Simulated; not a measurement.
# SrBr2: a single-point run

Aim: a sound single-point run of SrBr2. The structure is shown as the input types it. The cell is built on a prototype (fluorite) and needn't be the phase found in nature.

Computed with an electronic-structure code (density functional or hybrid calculation with the settings of its input, plane waves (as first typed), unless a step's input says otherwise).

## Step 1: Starting point

Symmetry: Fm-3m, No. 225, cubic system. Conventional cell: a = 7.405 Å, b = 7.405 Å, c = 7.405 Å, α = 90.00°, β = 90.00°, γ = 90.00°. Sr (site symmetry m-3m) has 8 Br at 3.21 Å as nearest neighbours. Around Br (site symmetry -43m) lie 4 Sr at 3.21 Å.

The cell carries a charge of +2 e.

As a file:

```xyz
3
Lattice="0.0000 3.7026 3.7026 3.7026 0.0000 3.7026 3.7026 3.7026 0.0000" Properties=species:S:1:pos:R:3 pbc="T T T"
Sr    0.0000    0.0000    0.0000
Br    1.8513    1.8513    1.8513
Br    5.5538    5.5538    5.5538
```

## Step 2: Running it

File input.yaml:

```yaml
crystal:
  lattice:
    - [0.0, 3.702565593, 3.702565593]
    - [3.702565593, 0.0, 3.702565593]
    - [3.702565593, 3.702565593, 0.0]
  atoms:
    - { symbol: Sr, position: [0.0, 0.0, 0.0] }
    - { symbol: Br, position: [0.25, 0.25, 0.25] }
    - { symbol: Br, position: [0.75, 0.75, 0.75] }
kpoints:
  mp_grid: { grid: [4, 4, 4] }
hamiltonian:
  xc: pbesol
scf:
  occupations: { method: fixed }
  n_extra_bands: 4
  max_iter: 98
output:
  forces: true
  stress: true
  eigenvalues: true
total_charge: 2
```

Run with:

```console
$ dft run input.yaml --threads 4 --pin off --max-ram 3686MiB --backend cpu --events-out ev --progress --plain --runs-dir out
```

Q: Will this input give a usable result? If not, why, and what should change?

This run ends as converged, with warnings (band overlap at count, metallic iterate, unresolved pair at count). Its log warns: «a fill by count may have filled part of one level: at k-index 2 the highest filled band, 1.152577 eV, and the lowest empty band, 1.152577 eV, stand 3.997e-15 eV apart ...»

The suspect setting: total_charge is 2. The net charge is not the one intended, so the run treats another number of electrons.

The test: delete total_charge (the default then holds).

The run behind this (3 atoms in its input) needed 1.2 s of wall time on 4 threads of Arm Neoverse N1. The host was shared with other jobs. The program was a development build.
